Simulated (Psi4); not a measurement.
**CHClFNSi (SMILES FC1=N[SiH]1Cl): B3LYP/6-31G(d) (spherical functions)**

What is the vertical singlet–triplet gap of CHClFNSi at B3LYP/6-31G* (spherical functions)? 

The results are computed with Psi4 1.11.

1 further run of the same task is left out (it didn't finish).

### 1 Starting point

The species is CHClFNSi (6 atoms), meant as a singlet with charge 0. As SMILES, `FC1=N[SiH]1Cl`. The coordinates come from a PBE0-D4/def2-TZVP relaxation.

Bond lengths: F1–C2 1.310 Å, C2–N3 1.270 Å, C2–Si4 1.756 Å, N3–Si4 1.774 Å, Si4–Cl5 2.023 Å, Si4–H6 1.469 Å. Angles: F1–C2–N3 128.1°, F1–C2–Si4 162.2°, N3–C2–Si4 69.7°, C2–N3–Si4 68.1°, C2–Si4–N3 42.2°, C2–Si4–Cl5 123.2°, N3–Si4–Cl5 119.8°, C2–Si4–H6 125.2°, N3–Si4–H6 120.9°, Cl5–Si4–H6 109.4°.

### 2 Energy and forces at B3LYP/6-31G(d) (spherical functions)

input.dat

```
memory 2.2 GB

molecule {
  0 1
  F      0.158300    -2.281300    -0.638700
  C      0.216600    -1.043700    -0.212100
  N      1.240300    -0.391700     0.161000
  Si    -0.233900     0.593200     0.234800
  Cl    -0.525700     2.070200    -1.116500
  H     -0.813600     0.989400     1.525400
  symmetry c1
  no_reorient
  no_com
}

set basis 6-31G*
set puream true
set e_convergence 1e-09
set d_convergence 1e-08
set scf_type pk
set dft_radial_points 99
set dft_spherical_points 590

energy_value, wavefunction = gradient('b3lyp', return_wfn=True)
oeprop(wavefunction, 'QUADRUPOLE', 'DIPOLE', 'WIBERG_LOWDIN_INDICES')
```

Launch:

```
$ psi4 -n 1 input.dat output.dat
```

output.dat:

```text
[...]
  Running in c1 symmetry.
[...]
  Nuclear repulsion =  257.916144657430209
[...]
  Multiplicity = 1
[...]
  Nalpha       = 27
  Nbeta        = 27
[...]
    Number of basis functions: 80
[...]
   @RKS iter   1:  -942.73709047549619    1.43359e-01   8.59518e-03 ADIIS/DIIS
[...]
   @RKS iter  13:  -942.96630496507260   -9.09495e-13   4.32849e-09 DIIS
[...]
    Orbital Energies [Eh]
    ---------------------
    Doubly Occupied:
       1A   -101.547620     2A    -66.201605     3A    -24.742454
       4A    -14.351765     5A    -10.319798     6A     -9.482771
       7A     -7.243242     8A     -7.237265     9A     -7.236719
      10A     -5.358676    11A     -3.718112    12A     -3.716942
      13A     -3.715242    14A     -1.265319    15A     -0.965304
      16A     -0.860029    17A     -0.623848    18A     -0.568714
      19A     -0.503482    20A     -0.493677    21A     -0.457823
      22A     -0.429363    23A     -0.393058    24A     -0.367953
      25A     -0.348137    26A     -0.344076    27A     -0.268713
[...]
  @RKS Final Energy:  -942.96630496507260
   => Energetics <=
    Nuclear Repulsion Energy =            257.9161446574302090
    One-Electron Energy =               -1814.5732795512153643
    Two-Electron Energy =                 672.0972361134615767
    DFT Exchange-Correlation Energy =     -58.4064061847490947
    Empirical Dispersion Energy =           0.0000000000000000
    VV10 Nonlocal Energy =                  0.0000000000000000
    Total Energy =                       -942.9663049650725952
[...]
  -Total Gradient:
     Atom            X                  Y                   Z
    ------   -----------------  -----------------  -----------------
       1        0.001925893737     0.011508474565     0.004088940312
       2        0.005080177060     0.001469330847     0.001118145414
       3       -0.015445674409    -0.002504324528    -0.003528883902
       4        0.006430652524    -0.002041448992    -0.008301096501
       5        0.001743283080    -0.008260175420     0.007306262446
       6        0.000267181953    -0.000196237382    -0.000692262124
[...]
 Multipole Moments:
 ------------------------------------------------------------------------------------
     Multipole            Electronic (a.u.)      Nuclear  (a.u.)        Total (a.u.)
 ------------------------------------------------------------------------------------
 L = 1.  Multiply by 2.5417464519 to convert [e a0] to [Debye]
 Dipole X            :          2.3709523           -3.0588997           -0.6879474
 Dipole Y            :        -28.0115075           28.2548071            0.2432996
 Dipole Z            :         38.2787901          -37.9113076            0.3674826
 Magnitude           :                                                    0.8170127
 L = 2.  Multiply by 1.3450342976 to convert [e a0^2] to [Debye ang]
 Quadrupole XX       :        -94.7158792           62.1416498          -32.5742294
 Quadrupole XY       :        105.2381415         -104.4749946            0.7631469
[...]
```

Run time: 26 s. Hardware: 1 thread of Intel Xeon Platinum 8259CL at 2.50GHz (Skylake/Cascade Lake), shared host; peak memory 0.91 GiB.

### 3 The triplet at the same level

calc.dat

```
memory 2200 mb

molecule {
  0 3
  F      0.158300    -2.281300    -0.638700
  C      0.216600    -1.043700    -0.212100
  N      1.240300    -0.391700     0.161000
  Si    -0.233900     0.593200     0.234800
  Cl    -0.525700     2.070200    -1.116500
  H     -0.813600     0.989400     1.525400
  symmetry c1
  no_reorient
  no_com
}

set reference uks
set puream true
set e_convergence 1e-09
set d_convergence 1e-08
set scf_type pk
set dft_radial_points 99
set dft_spherical_points 590
set maxiter 100

result, w = gradient("b3lyp/6-31G*", return_wfn=True)
print_variables()
```

Launch:

```
$ psi4 -n 1 calc.dat calc.out
```

calc.out, cut to the lines that bear on the results:

```text
[...]
  Running in c1 symmetry.
[...]
  Nuclear repulsion =  257.916144657430209
[...]
  Multiplicity = 3
[...]
  Nalpha       = 28
  Nbeta        = 26
[...]
    Number of basis functions: 80
[...]
   @UKS iter   1:  -942.48351870923352    3.96930e-01   9.53450e-03 DIIS/ADIIS
[...]
   @UKS iter  19:  -942.80882366383105   -2.72848e-11   9.38304e-09 DIIS
[...]
   @S^2 Observed:                2.008628217E+00
[...]
  @UKS Final Energy:  -942.80882366383105
   => Energetics <=
    Nuclear Repulsion Energy =            257.9161446574302090
    One-Electron Energy =               -1814.4762865047910054
    Two-Electron Energy =                 672.1815080422494475
    DFT Exchange-Correlation Energy =     -58.4301898587197783
    Empirical Dispersion Energy =           0.0000000000000000
    VV10 Nonlocal Energy =                  0.0000000000000000
    Total Energy =                       -942.8088236638310491
[...]
 Multipole Moments:
 ------------------------------------------------------------------------------------
     Multipole            Electronic (a.u.)      Nuclear  (a.u.)        Total (a.u.)
 ------------------------------------------------------------------------------------
 L = 1.  Multiply by 2.5417464519 to convert [e a0] to [Debye]
 Dipole X            :          2.4180883           -3.0588997           -0.6408113
 Dipole Y            :        -27.7837848           28.2548071            0.4710223
 Dipole Z            :         38.3091850          -37.9113076            0.3978774
 Magnitude           :                                                    0.8892736
[...]
  -Total Gradient:
     Atom            X                  Y                   Z
    ------   -----------------  -----------------  -----------------
       1        0.018902637348     0.024896089838     0.008489904554
       2        0.061744442674     0.072888974476     0.036588036487
       3       -0.083986108839    -0.077088933502    -0.038754170884
       4       -0.001662928617    -0.009677842827    -0.013010258103
       5        0.002977623192    -0.009993809571     0.006499983240
       6        0.002025971759    -0.001048394666     0.000177314349
[...]
```

Run time: 43 s. Hardware: 1 thread of Intel Xeon Platinum 8259CL at 2.50GHz (Skylake/Cascade Lake), shared host; peak memory 0.91 GiB.

### 4 Outcome

At B3LYP/6-31G* (spherical functions):

| quantity | value |
| --- | --- |
| singlet: total energy | -942.96630 Eh |
| singlet: dipole moment | 2.08 D |
| singlet: HOMO energy | -7.31 eV |
| singlet: LUMO energy | -0.80 eV |
| singlet: HOMO–LUMO gap | 6.52 eV |
| singlet: largest force on an atom | 0.825 eV/Å |
| triplet: total energy | -942.80882 Eh |
| triplet: dipole moment | 2.26 D |
| triplet: HOMO energy (highest over α and β) | -2.91 eV |
| triplet: ⟨S²⟩ | 2.009 |
| triplet: largest force on an atom | 6.192 eV/Å |
| vertical energy of the triplet above the singlet | 4.285 eV |

At this shape the triplet lies 4.29 eV (413 kJ/mol) above the singlet. The largest force (singlet) is 0.82 eV/Å: the shape isn't a stationary point for this species at this level.
